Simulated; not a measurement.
# CuTe: one candidate structure, part 2 of 2

Aim: relax CuTe from this start, tungsten carbide type (P-6m2, No. 187), and see where it ends.

DFT r2SCAN, scalar-relativistic, plane waves, PAW. Earlier steps stand in the parts before.

## 4. Relaxing cell and atoms

File input.yaml:

```yaml
crystal:
  lattice:
    - [3.7704818343, 0.0, 0.0]
    - [-1.8852409172, 3.265333053, 0.0]
    - [0.0, 0.0, 3.4978302165]
  atoms:
    - { symbol: Cu, position: [0.0, 0.0, 0.0] }
    - { symbol: Te, position: [0.6666666667, 0.3333333333, 0.5] }
basis:
  ecutwfc: 500
kpoints:
  mp_grid: { grid: [18, 18, 16] }
hamiltonian:
  xc: r2scan
scf:
  occupations: { method: gaussian, width: 0.1 }
output:
  forces: true
  stress: true
  eigenvalues: true
relax:
  adjacent_minimum: "off"
  f_tol: 0.01
  max_steps: 80
  cell: { stress_tol: 0.05 }
```

On the command line:

```
> dft run input.yaml --threads 1 --pin off --max-ram 2560MiB --backend cpu --events-out ev --progress --plain --runs-dir out
```

Standard output:

```text
Warning: RAYON_NUM_THREADS=1 ignored (pool sized by the plan → 1); use --threads N
Engine: dft, x86_64-unknown-linux-gnu
Pseudopotentials: kind: paw
Pseudopotential: Cu, paw, valence charge 19, recommended cutoff 500 eV (meta_gga), Cu.paw
Pseudopotential: Te, paw, valence charge 16, recommended cutoff 500 eV (meta_gga), Te.paw
Functional definition: r2SCAN
  parameter k0 = 0.174
  parameter k1 = 0.065
  parameter a1 = 4.9479
  exchange = r2scan_x(k0 = k0, k1 = k1, a1 = a1)
  correlation = r2scan_c
Crystal: 2 atoms, lattice volume = 43.065 Å³
Basis set: ecut = 500 eV, 1117 PW (Γ), exchange–correlation on 120×120×108 points (64 copies of the dense FFT grid, shifted against one another)
Bands: 22, of which v1, the nominal top of the filled ones, is band 18 counted from 1 (17 counted from 0)
Symmetry: 12 space group operations
Space group: P-6m2 (ITA 187), of the structure as read, at distance tolerance 3.5e-5 Å
k-points: 333 of 5184 (time reversal used)
Non-local potential: Cu, projectors of the file, l = 0: 3, l = 1: 2, l = 2: 3, l = 3: 1
Non-local potential: Te, projectors of the file, l = 0: 2, l = 1: 2, l = 2: 2, l = 3: 2
PAW form: soft (Blöchl's): semilocal exchange-correlation on the pseudo side does not see the compensation charge
PAW frozen core: Cu, regenerated for the run's functional (the file was generated under x = pbe(κ = 0.804, μ = 0.2195149727645171), c = pbe(β = 0.06672455060314922))
PAW frozen core: Te, regenerated for the run's functional (the file was generated under x = pbe(κ = 0.804, μ = 0.2195149727645171), c = pbe(β = 0.06672455060314922))
PAW one-centre angular grid: Cu, 590 points (default); XC on 160 Gauss nodes
PAW one-centre angular grid: Te, 590 points (default); XC on 160 Gauss nodes
Initial density: superposition of atomic densities (neutral atoms: chi_scale 0, normalization atom), corrected by the library's trained network
Initial wavefunctions: pseudopotential atomic-orbital guess
Functional: x = r2scan, c = r2scan; τ floored in thin density (d = 2e-4 eV/Å³)
SCF iter   1: F=—  HF=-13625.588799 eV  |F-HF|=—  |Δ(HF+E_count)|=         —  Δρ=2.99e-2  dr2=2.21e-1  dr2_τ=1.02e-3  ethr=1.77e-3  ⟨swp⟩=4.6  Hψ=30598  notcnv=0
preconditioner: auto → LDOS  [metal: Δε(μ)=0.020 eV  Ē_g=9.832 eV  σ=0.100 eV  W_gap=0.11  n_scr=20 (ndim 8)  ℏωp=23.3 eV  f_vac=0.013  D(μ)=1.15/eV (n_scr^D=8)  β→1.0]
SCF iter   2: F=—  HF=-13625.649420 eV  |F-HF|=—  |Δ(HF+E_count)|=   6.06e-2  Δρ=4.00e-2  dr2=3.66e-1  dr2_τ=1.92e-3  ethr=6.31e-4  ⟨swp⟩=2.0  Hψ=17209  notcnv=0  defer=108
SCF iter   3: F=—  HF=-13625.568540 eV  |F-HF|=—  |Δ(HF+E_count)|=   8.09e-2  Δρ=5.10e-3  dr2=4.82e-3  dr2_τ=4.57e-4  ethr=6.31e-4  ⟨swp⟩=2.0  Hψ=11802  notcnv=0  defer=108
SCF iter   4: F=—  HF=-13625.568075 eV  |F-HF|=—  |Δ(HF+E_count)|=   4.64e-4  Δρ=8.36e-4  dr2=4.56e-4  dr2_τ=1.22e-5  ethr=1.38e-5  ⟨swp⟩=2.0  Hψ=15289  notcnv=0  defer=105
SCF iter   5: F=—  HF=-13625.568155 eV  |F-HF|=—  |Δ(HF+E_count)|=   7.95e-5  Δρ=8.38e-4  dr2=2.25e-4  dr2_τ=8.39e-7  ethr=1.30e-6  ⟨swp⟩=2.0  Hψ=9942  notcnv=0  defer=105
SCF iter   6: F=—  HF=-13625.568125 eV  |F-HF|=—  |Δ(HF+E_count)|=   3.03e-5  Δρ=3.05e-4  dr2=2.83e-5  dr2_τ=1.63e-7  ethr=6.43e-7  ⟨swp⟩=2.4  Hψ=10886  notcnv=0  defer=105
SCF iter   7: F=—  HF=-13625.568120 eV  |F-HF|=—  |Δ(HF+E_count)|=   4.63e-6  Δρ=3.35e-5  dr2=3.30e-7  dr2_τ=2.86e-9  ethr=8.09e-8  ⟨swp⟩=2.0  Hψ=8697  notcnv=0  defer=105
SCF iter   8: F=-13625.568120 eV  HF=-13625.568120 eV  |F-HF|=2.29e-9  |Δ(HF+E_count)|=   1.61e-7  Δρ=6.66e-6  dr2=1.09e-8  dr2_τ=9.72e-11  ethr=2.86e-10  ⟨swp⟩=7.1  Hψ=34447  notcnv=0
SCF 1 converged in 8 iterations: F = -13625.568120 eV  dr2 = 1.09e-8
relax step   1: F+E_penalty+E_count = -13625.56812010 eV  Δ(F+E_penalty+E_count) = +0.000e0 eV  max|allowed force component| = 2.718e-17 eV/Å  Δτ_max = 0.0000 Å  P = -0.571 GPa  Ω = 43.065 Å³  (8 SCF iters, dr2 threshold 1.00e-7 eV, accepted)
Crystal: 2 atoms, lattice volume = 42.673 Å³
Basis set: ecut = 500 eV, 1051 PW (Γ), exchange–correlation on 120×120×108 points (64 copies of the dense FFT grid, shifted against one another)
Initial density: handed on by an earlier stage of this run
Initial wavefunctions: those handed on with the density
iter 1 solved again at ethr=7.61e-6 eV; its pass at ethr=3.10e-3 eV (dr2=2.66e-3 eV) is discarded
SCF iter   1: F=—  HF=-13625.558869 eV  |F-HF|=—  |Δ(HF+E_count)|=         —  Δρ=2.34e-3  dr2=2.58e-3  dr2_τ=2.62e-2  ethr=7.61e-6  ⟨swp⟩=1.8  Hψ=45473  notcnv=0
preconditioner: auto → LDOS  [metal: Δε(μ)=0.017 eV  Ē_g=9.719 eV  σ=0.100 eV  W_gap=0.09  n_scr=8 (ndim 8)  ℏωp=23.4 eV  f_vac=0.022  D(μ)=1.13/eV (n_scr^D=8)  β→1.0]
SCF iter   2: F=—  HF=-13625.596789 eV  |F-HF|=—  |Δ(HF+E_count)|=   3.79e-2  Δρ=1.52e-3  dr2=8.64e-4  dr2_τ=1.07e-5  ethr=7.38e-6  ⟨swp⟩=2.1  Hψ=14682  notcnv=0
SCF iter   3: F=—  HF=-13625.596895 eV  |F-HF|=—  |Δ(HF+E_count)|=   1.06e-4  Δρ=6.87e-4  dr2=1.43e-4  dr2_τ=2.18e-6  ethr=2.47e-6  ⟨swp⟩=2.0  Hψ=10097  notcnv=0
SCF iter   4: F=—  HF=-13625.596984 eV  |F-HF|=—  |Δ(HF+E_count)|=   8.85e-5  Δρ=1.07e-3  dr2=2.67e-4  dr2_τ=1.17e-6  ethr=4.10e-7  ⟨swp⟩=2.0  Hψ=13159  notcnv=0
SCF iter   5: F=—  HF=-13625.596924 eV  |F-HF|=—  |Δ(HF+E_count)|=   5.94e-5  Δρ=1.18e-4  dr2=4.41e-6  dr2_τ=6.82e-8  ethr=4.10e-7  ⟨swp⟩=2.0  Hψ=12789  notcnv=0
SCF iter   6: F=-13625.596925 eV  HF=-13625.596925 eV  |F-HF|=3.88e-8  |Δ(HF+E_count)|=   1.03e-6  Δρ=1.76e-5  dr2=9.18e-8  dr2_τ=1.42e-9  ethr=5.71e-10  ⟨swp⟩=4.9  Hψ=42271  notcnv=0
SCF 2 converged in 6 iterations: F = -13625.596925 eV  dr2 = 9.18e-8
relax step   2: F+E_penalty+E_count = -13625.59692544 eV  Δ(F+E_penalty+E_count) = -2.881e-2 eV  max|allowed force component| = 1.793e-17 eV/Å  Δτ_max = 0.0000 Å  P = +0.681 GPa  Ω = 42.673 Å³  energy of the carried Pulay correction = +1.460e-4 eV  (6 SCF iters, dr2 threshold 2.00e-7 eV, accepted)
Crystal: 2 atoms, lattice volume = 43.420 Å³
Basis set: ecut = 500 eV, 1097 PW (Γ), exchange–correlation on 120×120×108 points (64 copies of the dense FFT grid, shifted against one another)
iter 1 solved again at ethr=4.78e-5 eV; its pass at ethr=3.10e-3 eV (dr2=1.67e-2 eV) is discarded
SCF iter   1: F=—  HF=-13625.588386 eV  |F-HF|=—  |Δ(HF+E_count)|=         —  Δρ=7.61e-3  dr2=1.66e-2  dr2_τ=3.99e-2  ethr=4.78e-5  ⟨swp⟩=1.4  Hψ=46085  notcnv=0
preconditioner: auto → LDOS  [metal: Δε(μ)=0.003 eV  Ē_g=9.662 eV  σ=0.100 eV  W_gap=0.02  n_scr=8 (ndim 8)  ℏωp=23.2 eV  f_vac=0.039  D(μ)=0.95/eV (n_scr^D=8)  β→1.0]
SCF iter   2: F=—  HF=-13625.642721 eV  |F-HF|=—  |Δ(HF+E_count)|=   5.43e-2  Δρ=8.22e-3  dr2=1.54e-2  dr2_τ=7.49e-5  ethr=4.75e-5  ⟨swp⟩=2.0  Hψ=14657  notcnv=0
SCF iter   3: F=—  HF=-13625.639234 eV  |F-HF|=—  |Δ(HF+E_count)|=   3.49e-3  Δρ=1.49e-3  dr2=8.64e-4  dr2_τ=1.26e-5  ethr=4.41e-5  ⟨swp⟩=2.1  Hψ=11820  notcnv=0
SCF iter   4: F=—  HF=-13625.639301 eV  |F-HF|=—  |Δ(HF+E_count)|=   6.68e-5  Δρ=3.90e-4  dr2=6.80e-5  dr2_τ=1.80e-6  ethr=2.47e-6  ⟨swp⟩=2.2  Hψ=11077  notcnv=0  defer=1
SCF iter   5: F=—  HF=-13625.639321 eV  |F-HF|=—  |Δ(HF+E_count)|=   1.99e-5  Δρ=7.20e-5  dr2=1.34e-6  dr2_τ=4.21e-8  ethr=1.94e-7  ⟨swp⟩=2.0  Hψ=12084  notcnv=0  defer=1
SCF iter   6: F=-13625.639321 eV  HF=-13625.639321 eV  |F-HF|=5.10e-8  |Δ(HF+E_count)|=   6.07e-7  Δρ=1.99e-5  dr2=9.55e-8  dr2_τ=6.49e-10  ethr=5.71e-10  ⟨swp⟩=7.8  Hψ=42087  notcnv=0
SCF 3 converged in 6 iterations: F = -13625.639321 eV  dr2 = 9.55e-8
relax step   3: F+E_penalty+E_count = -13625.63932118 eV  Δ(F+E_penalty+E_count) = -4.240e-2 eV  max|allowed force component| = 7.806e-18 eV/Å  Δτ_max = 0.0000 Å  P = +0.279 GPa  Ω = 43.420 Å³  energy of the carried Pulay correction = -7.942e-5 eV  (6 SCF iters, dr2 threshold 2.00e-7 eV, accepted)
[... 12 lines left out ...]
relax step   4: F+E_penalty+E_count = -13625.64960652 eV  Δ(F+E_penalty+E_count) = -1.029e-2 eV  max|allowed force component| = 5.782e-18 eV/Å  Δτ_max = 0.0000 Å  P = +1.304 GPa  Ω = 43.616 Å³  energy of the carried Pulay correction = -1.183e-4 eV  (7 SCF iters, dr2 threshold 2.00e-7 eV, accepted)
[... 11 lines left out ...]
relax step   5: F+E_penalty+E_count = -13625.65425504 eV  Δ(F+E_penalty+E_count) = -4.649e-3 eV  max|allowed force component| = 2.602e-18 eV/Å  Δτ_max = 0.0000 Å  P = -0.830 GPa  Ω = 44.726 Å³  energy of the carried Pulay correction = -4.801e-4 eV  (6 SCF iters, dr2 threshold 2.00e-7 eV, accepted)
[... 11 lines left out ...]
relax step   6: F+E_penalty+E_count = -13625.65590113 eV  Δ(F+E_penalty+E_count) = -1.646e-3 eV  max|allowed force component| = 9.830e-18 eV/Å  Δτ_max = 0.0000 Å  P = -0.052 GPa  Ω = 44.203 Å³  energy of the carried Pulay correction = -3.141e-4 eV  (6 SCF iters, dr2 threshold 2.00e-7 eV, accepted)
[... 9 lines left out ...]
relax step   7: F+E_penalty+E_count = -13625.65591818 eV  Δ(F+E_penalty+E_count) = -1.705e-5 eV  max|allowed force component| = 2.602e-18 eV/Å  Δτ_max = 0.0000 Å  P = -0.003 GPa  Ω = 44.169 Å³  energy of the carried Pulay correction = -3.031e-4 eV  (5 SCF iters, dr2 threshold 7.91e-9 eV, accepted)
Basis set: ecut = 500 eV, 1133 PW (Γ), exchange–correlation on 120×120×96 points (64 copies of the dense FFT grid, shifted against one another)
Initial wavefunctions: pseudopotential atomic-orbital guess (no wavefunctions were taken with the density)
iter 1 solved again at ethr=8.47e-8 eV; its pass at ethr=3.10e-3 eV (dr2=2.96e-5 eV) is discarded
SCF iter   1: F=—  HF=-13625.657085 eV  |F-HF|=—  |Δ(HF+E_count)|=         —  Δρ=3.33e-4  dr2=3.77e-6  dr2_τ=1.46e-5  ethr=8.47e-8  ⟨swp⟩=3.7  Hψ=51928  notcnv=0
preconditioner: auto → LDOS  [metal: Δε(μ)=0.008 eV  Ē_g=9.540 eV  σ=0.100 eV  W_gap=0.05  n_scr=8 (ndim 8)  ℏωp=23.0 eV  f_vac=0.055  D(μ)=1.01/eV (n_scr^D=8)  β→1.0]
SCF iter   2: F=—  HF=-13625.657343 eV  |F-HF|=—  |Δ(HF+E_count)|=   2.57e-4  Δρ=3.54e-4  dr2=3.56e-5  dr2_τ=1.36e-7  ethr=1.08e-8  ⟨swp⟩=2.0  Hψ=13193  notcnv=0  recentre
SCF iter   3: F=—  HF=-13625.657324 eV  |F-HF|=—  |Δ(HF+E_count)|=   1.82e-5  Δρ=6.82e-5  dr2=6.47e-7  dr2_τ=5.09e-7  ethr=1.08e-8  ⟨swp⟩=2.0  Hψ=13166  notcnv=0
SCF iter   4: F=—  HF=-13625.657331 eV  |F-HF|=—  |Δ(HF+E_count)|=   6.95e-6  Δρ=7.21e-5  dr2=1.50e-6  dr2_τ=9.34e-9  ethr=1.85e-9  ⟨swp⟩=2.0  Hψ=13167  notcnv=0
SCF iter   5: F=—  HF=-13625.657331 eV  |F-HF|=—  |Δ(HF+E_count)|=   2.70e-7  Δρ=2.72e-5  dr2=2.27e-7  dr2_τ=2.75e-9  ethr=1.85e-9  ⟨swp⟩=2.0  Hψ=9220  notcnv=0
SCF iter   6: F=—  HF=-13625.657331 eV  |F-HF|=—  |Δ(HF+E_count)|=   4.25e-8  Δρ=4.91e-6  dr2=6.98e-9  dr2_τ=8.40e-11  ethr=6.49e-10  ⟨swp⟩=2.0  Hψ=8990  notcnv=0
SCF iter   7: F=—  HF=-13625.657331 eV  |F-HF|=—  |Δ(HF+E_count)|=   1.22e-9  Δρ=5.46e-7  dr2=8.47e-11  dr2_τ=1.19e-12  ethr=2.00e-11  ⟨swp⟩=2.0  Hψ=9397  notcnv=0
SCF iter   8: F=-13625.657331 eV  HF=-13625.657331 eV  |F-HF|=3.64e-12  |Δ(HF+E_count)|=  9.09e-12  Δρ=5.36e-8  dr2=7.54e-13  dr2_τ=1.75e-14  ethr=1.00e-12  ⟨swp⟩=6.2  Hψ=32873  notcnv=0
SCF 8 converged in 8 iterations: F = -13625.657331 eV  dr2 = 7.54e-13
relax step   8: F+E_penalty+E_count = -13625.65733107 eV  Δ(F+E_penalty+E_count) = -1.413e-3 eV  max|allowed force component| = 6.939e-18 eV/Å  Δτ_max = 0.0000 Å  P = +0.013 GPa  Ω = 44.169 Å³  stress off target by 3.01e-2 GPa  SCF on the basis re-selected at this cell (its energy is not comparable with the rows above)  (8 SCF iters)
basis re-selected at this cell: Δ(F+E_penalty+E_count) = -1.413e-3 eV, ΔP = +0.015 GPa vs the last step (what re-selecting the basis moved, of the pressure what is left beyond the Pulay correction that the steps carried, after the strain that the cell walked since its last selection, with what the two solves' SCF thresholds leave and, on support functions, any second-order correction that the steps lacked; it is no measure of the basis error at this ecutwfc). The dense FFT grid was sized anew with the basis: this SCF ran on 30×30×24 points, the steps before it on 30×30×27, so part of this shift can come from that change (see relax.cell in the input reference). This SCF's stress stands 3.01e-2 GPa from its target on what of the cell is left free (relax.cell.stress_tol is 5.00e-2 GPa) and its largest allowed force component is 6.94e-18 eV/Å (relax.f_tol is 1.00e-2 eV/Å): within both
SCF converged after 8 iterations
Free energy (F): -13625.657331 eV
Harris-Foulkes:  -13625.657331 eV  (|F-HF|=3.64e-12)
Internal energy: -13625.652281 eV  (E = F + TS)
E sigma→0 (E₀):  -13625.654806 eV
Entropy (-TS):   -0.005050 eV (-2.525 meV/atom)
Fermi energy:    11.548635 eV
--- Per-component energies (eV) ---
  E_band       = -714.123548
  E_kinetic    = 480.239180
  E_local      = -6260.573140  (includes V_loc(G=0)·N_el)
  E_nonlocal   = 96.945964
  E_hartree    = 3044.613413
  E_xc         = -197.035589
  E_vxc        = -233.112432  (∫ρ·V_xc dr)
  E_paw        = -6375.146085  (= ΣΔE_a)
  E_vpaw       = -902.144867  (= ΣTr[D̂ρ^β])
  E_aug_tail   = 0.000095  (compensation charges beyond the density's cutoff)
  E_vtau       = 15.294906  (kinetic-family band-sum trace: ∫τ·v_τ [+ j·A + Jᵃ·Aᵃ] dr)
  E_ewald      = -4414.679867
  E_core_change = -0.016253  (= ΣΔE_core)
  E_smearing   = -0.005050  (= −TS)
  E_closure    = -0.000000  (closes the sum)
  Σ components = -13625.657331   (vs F -13625.657331, Δ=0.00e0)
--- Forces (eV/Å), atoms counted from 1 ---
  atom   1  Cu     0.00000000     0.00000000     0.00000000
  atom   2  Te    -0.00000000     0.00000000     0.00000000
  max |Σ_I F_I| component: 1.39e-17 eV/Å
--- Stress (GPa, compression-positive) ---
        0.030108       0.000000       0.000000
        0.000000       0.030108       0.000000
        0.000000       0.000000      -0.022400
  P = ⅓ Tr σ = 0.0126 GPa (0.126 kbar)
--- Band table (eV; the first three rows and the last of 333) ---
  k-point 0: bands = ["-104.7405", "-60.6309", "-60.5786", "-60.5786", "-26.7494", "-26.6640", "-26.6640", "-26.5848", "-26.5848", "-2.4534", "7.6962", "7.6962", "8.2445", "8.9002", "8.9002", "10.9588", "10.9588", "13.0899", "13.1091", "16.4314", "16.4314", "18.6770"]
  k-point 1: bands = ["-104.7405", "-60.6310", "-60.5786", "-60.5786", "-26.7462", "-26.6649", "-26.6649", "-26.5847", "-26.5847", "-2.3951", "7.7212", "7.7212", "8.2489", "8.8773", "8.8773", "10.9995", "10.9995", "12.3360", "13.3671", "16.4890", "16.4890", "19.1729"]
  k-point 2: bands = ["-104.7405", "-60.6315", "-60.5785", "-60.5785", "-26.7371", "-26.6675", "-26.6675", "-26.5845", "-26.5845", "-2.2214", "7.7918", "7.7918", "8.2347", "8.8167", "8.8167", "11.1153", "11.1153", "11.1333", "13.5416", "16.6598", "16.6598", "19.6317"]
  k-point 332: bands = ["-104.7403", "-60.6349", "-60.5784", "-60.5784", "-26.6894", "-26.6891", "-26.6624", "-26.5803", "-26.5800", "0.9984", "5.4341", "7.0112", "7.8944", "8.7837", "8.9585", "9.1253", "9.3772", "11.1884", "11.7607", "13.1507", "19.6872", "21.5827"]
--- Relaxed structure (7 steps of the walk, 7 accepted, 1 SCFs on fresh bases) ---
  F+E_penalty+E_count = -13625.65733107 eV   max|allowed force component| = 6.939e-18 eV/Å   (the final SCF, on the basis selected at the relaxed cell)
  cell:  # Å, volume = 44.1689 Å³
    - [4.030245421278335, 3.085629118269434e-11, 0.0]
    - [-2.0151227106658895, 3.490294918297527, 0.0]
    - [0.0, 0.0, 3.139948799790033]
  atoms:
    - { symbol: Cu, position: [-2.775557561562891e-17, 3.3914142908095854e-33, 0.0] }
    - { symbol: Te, position: [0.6666666666666666, 0.33333333333333337, 0.5] }
```

Wall time 15 min (1 thread of an x86-64 CPU, shared host); peak memory 0.81 GiB.

Step by step:

```csv
step,E - E(step 1) (eV/cell),largest force component (eV/Å),pressure (GPa),volume (Å³)
1,0.0000,0.0000,-0.57,43.06
2,-0.0288,0.0000,0.68,42.67
3,-0.0712,0.0000,0.28,43.42
4,-0.0815,0.0000,1.30,43.62
5,-0.0861,0.0000,-0.83,44.73
6,-0.0878,0.0000,-0.05,44.20
7,-0.0878,0.0000,0.00,44.17
8,-0.0892,0.0000,0.01,44.17
```

Step 1 is the start. Step 8 repeats the geometry before it on a plane-wave basis chosen anew for that cell, so its energy need not be comparable with the rows above.

|  | before | after | change |
| --- | --- | --- | --- |
| a (Å) | 3.770 | 4.030 | +6.9 % |
| b (Å) | 3.770 | 4.030 | +6.9 % |
| c (Å) | 3.498 | 3.140 | -10.2 % |
| volume (Å³/atom) | 21.53 | 22.08 | +2.6 % |
| shortest distance (Å) | 2.792 | 2.807 | +0.5 % |
| space group (0.01 Å) | P-6m2 | P-6m2 | same |

The run keeps the 12 symmetry operations of the start, so it could not have lowered the symmetry.

## 5. Variant: mp_grid.grid [12, 12, 11], xc pbesol, scf.algorithm density_mixing, ecutwfc left out

File input.yaml:

```yaml
crystal:
  lattice:
    - [4.0302454213, 0.0, 0.0]
    - [-2.0151227107, 3.4902949183, 0.0]
    - [0.0, 0.0, 3.1399487998]
  atoms:
    - { symbol: Cu, position: [0.0, 0.0, 0.0] }
    - { symbol: Te, position: [0.6666666667, 0.3333333333, 0.5] }
kpoints:
  mp_grid: { grid: [12, 12, 11] }
hamiltonian:
  xc: pbesol
scf:
  occupations: { method: gaussian, width: 0.1 }
  algorithm: density_mixing
output:
  forces: true
  eigenvalues: true
  stress: true
```

On the command line:

```
> dft run input.yaml --threads 1 --pin off --max-ram 2560MiB --backend cpu --events-out ev --progress --plain --runs-dir out
```

Standard output, shortened:

```text
Warning: RAYON_NUM_THREADS=1 ignored (pool sized by the plan → 1); use --threads N
[...]
[... 1 set-up line as earlier in the session ...]
Pseudopotential: Cu, paw, valence charge 19, recommended cutoff 420 eV (normal), Cu.paw
Pseudopotential: Te, paw, valence charge 16, recommended cutoff 420 eV (normal), Te.paw
Functional definition: PBEsol
[...]
Crystal: 2 atoms, lattice volume = 44.169 Å³
Basis set: ecut = 420 eV, 887 PW (Γ), exchange–correlation on 54×54×48 points (8 copies of the dense FFT grid, shifted against one another)
Bands: 22, of which v1, the nominal top of the filled ones, is band 18 counted from 1 (17 counted from 0)
[... 2 set-up lines as earlier in the session ...]
k-points: 114 of 1584 (time reversal used)
[...]
SCF iter   1: F=—  HF=-13489.856038 eV  |F-HF|=—  |Δ(HF+E_count)|=         —  Δρ=8.08e-3  dr2=1.76e-2  ethr=1.77e-3  ⟨swp⟩=4.9  Hψ=10630  notcnv=0
[...]
SCF iter   7: F=-13489.851547 eV  HF=-13489.851547 eV  |F-HF|=3.22e-9  |Δ(HF+E_count)|=   1.42e-8  Δρ=3.11e-6  dr2=2.79e-9  ethr=4.12e-11  ⟨swp⟩=2.0  Hψ=7601  notcnv=0
[...]
SCF converged after 7 iterations
Free energy (F): -13489.851547 eV
[...]
E sigma→0 (E₀):  -13489.848389 eV
Entropy (-TS):   -0.006314 eV (-3.157 meV/atom)
Fermi energy:    11.472016 eV
[...]
--- Forces (eV/Å), atoms counted from 1 ---
  atom   1  Cu    -0.00000000     0.00000000     0.00000000
  atom   2  Te     0.00000000     0.00000000    -0.00000000
[...]
--- Stress (GPa, compression-positive) ---
       -3.003204       0.000000       0.000000
       -0.000000      -3.003204       0.000000
        0.000000       0.000000      -2.422662
  P = ⅓ Tr σ = -2.8097 GPa (-28.097 kbar)
--- Band table (eV; the first three rows and the last of 114) ---
  k-point 0: bands = ["-100.6720", "-58.2546", "-58.2028", "-58.2028", "-25.8230", "-25.7467", "-25.7467", "-25.6878", "-25.6878", "-1.9715", "7.8043", "7.8043", "8.2538", "8.9072", "8.9072", "10.9981", "10.9981", "12.5023", "12.9403", "16.0423", "16.0423", "18.2041"]
[...]
```

Wall time 12 s (1 thread of an x86-64 CPU, shared host); peak memory 0.42 GiB.

```
    run     ending   energy change  pressure (GPa)  gap (eV)  force (eV/Å)  cycles    time
 step 4  converged               -             0.0      0.00          0.00       -  15 min
variant  converged  not comparable            -2.8      0.00          0.00       7    12 s
```

After a change of functional the difference of the totals has no physical meaning; the pressure goes from 0.0 to -2.8 GPa. The k-point mesh and cutoff changed too.

## 6. Results

This closing draws on all 2 parts. Changes of volume or cell count from the first structure of part 1.

Formation energies count from the elements, computed with the same settings in runs not shown here.

```
                          quantity                                                                       value
                              cell  a = 4.030 Å, b = 4.030 Å, c = 3.140 Å, α = 90.00°, β = 90.00°, γ = 120.00°
                       space group                                                             P-6m2 (No. 187)
                            volume                                                               22.08 Å³/atom
                   gap on the mesh                                                                none (metal)
formation energy from the elements                                                              +0.203 eV/atom
```

**Reading.** The space group stayed P-6m2, and from the first guess the volume went from 19.73 to 22.08 Å³/atom. The formation energy of +0.20 eV/atom is positive, so the elements lie lower than this structure; another structure of the compound can lie lower. The runs treat Te without spin-orbit coupling.
